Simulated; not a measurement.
# MgSnP2: the cost of one run

Program: an electronic-structure code. Level of theory: DFT PBE, scalar-relativistic, plane waves, PAW. These are calculated values, not measurements.

1 further run of the same task is left out (set aside as unsound or not needed).

**1. The starting structure**

The structure is tetragonal, space group I4_1/amd (No. 141). Conventional cell: a = 5.453 Å, b = 5.453 Å, c = 10.902 Å, α = 90.00°, β = 90.00°, γ = 90.00°. Mg (site symmetry -4m2) has 6 P at 2.73 to 2.76 Å as nearest neighbours. Sn (site symmetry -4m2) has 6 P at 2.69 to 2.73 Å as nearest neighbours. P (site symmetry 2mm) is surrounded by 3 Sn at 2.69 to 2.73 Å and 3 Mg at 2.73 to 2.76 Å.

Coordinates:

```
CELL_PARAMETERS angstrom
-2.72638 2.72638 5.45096
2.72638 -2.72638 5.45096
2.72638 2.72638 -5.45096
ATOMIC_POSITIONS crystal
Mg 0.50000 0.50000 0.00000
Mg 0.25000 0.75000 0.50000
Sn 0.00000 0.00000 0.00000
Sn 0.75000 0.25000 0.50000
P 0.75308 0.75308 0.00000
P 0.50308 0.00308 0.50000
P 0.99692 0.49692 0.50000
P 0.24692 0.24692 0.00000
```

The cell was relaxed beforehand at this level, from a generated guess; it is a trial structure. At a tolerance of 0.05 Å it has space group I4_1/amd (No. 141); it has 20.26 Å³/atom, an uncorrected energy of -0.17 eV/atom over the elements.

**2. Bands, states and charges**

The input, input.yaml:

```yaml
crystal:
  lattice:
    - [-2.7263785509, 2.7263785509, 5.4509615455]
    - [2.7263785509, -2.7263785509, 5.4509615455]
    - [2.7263785509, 2.7263785509, -5.4509615455]
  atoms:
    - { symbol: Mg, position: [0.5, 0.5, 0.0] }
    - { symbol: Mg, position: [0.25, 0.75, 0.5] }
    - { symbol: Sn, position: [0.0, 0.0, 0.0] }
    - { symbol: Sn, position: [0.75, 0.25, 0.5] }
    - { symbol: P, position: [0.7530771906, 0.7530771906, 0.0] }
    - { symbol: P, position: [0.5030771906, 0.0030771906, 0.5] }
    - { symbol: P, position: [0.9969228094, 0.4969228094, 0.5] }
    - { symbol: P, position: [0.2469228094, 0.2469228094, 0.0] }
basis:
  ecutwfc: 420
kpoints:
  mp_grid: { grid: [10, 10, 10] }
  band_path:
    path:
      - [[0.0, 0.0, 0.0], [0.0, 0.0, 0.5], [0.25, 0.25, 0.25], [0.0, 0.5, 0.0], [0.0, 0.0, 0.0], [0.5, 0.5, -0.5], [0.31254118, 0.68745882, -0.31254118]]
      - [[-0.31254118, 0.31254118, 0.31254118], [0.0, 0.0, 0.0]]
      - [[0.0, 0.0, 0.5], [-0.12508236, 0.12508236, 0.5]]
      - [[0.5, 0.5, -0.12508236], [0.5, 0.5, -0.5]]
    npoints: 14
hamiltonian:
  xc: pbe
scf:
  occupations: { method: gaussian, width: 0.1 }
  n_extra_bands: 20
output:
  forces: true
  stress: true
  eigenvalues: true
  populations: true
  dos: { projected: true, de: 0.02, nscf_kmesh: { grid: [12, 12, 12] } }
  bader: true
```

On the command line:

```
dft run input.yaml --threads 1 --pin off --max-ram 2560MiB --backend cpu --events-out ev --progress --plain --runs-dir out
```

Q: Estimate wall time and peak memory on 1 thread of Intel Xeon Platinum 8259CL at 2.50GHz (Skylake/Cascade Lake), shared host.

About 3.6 min, with a peak of 1.2 GiB.
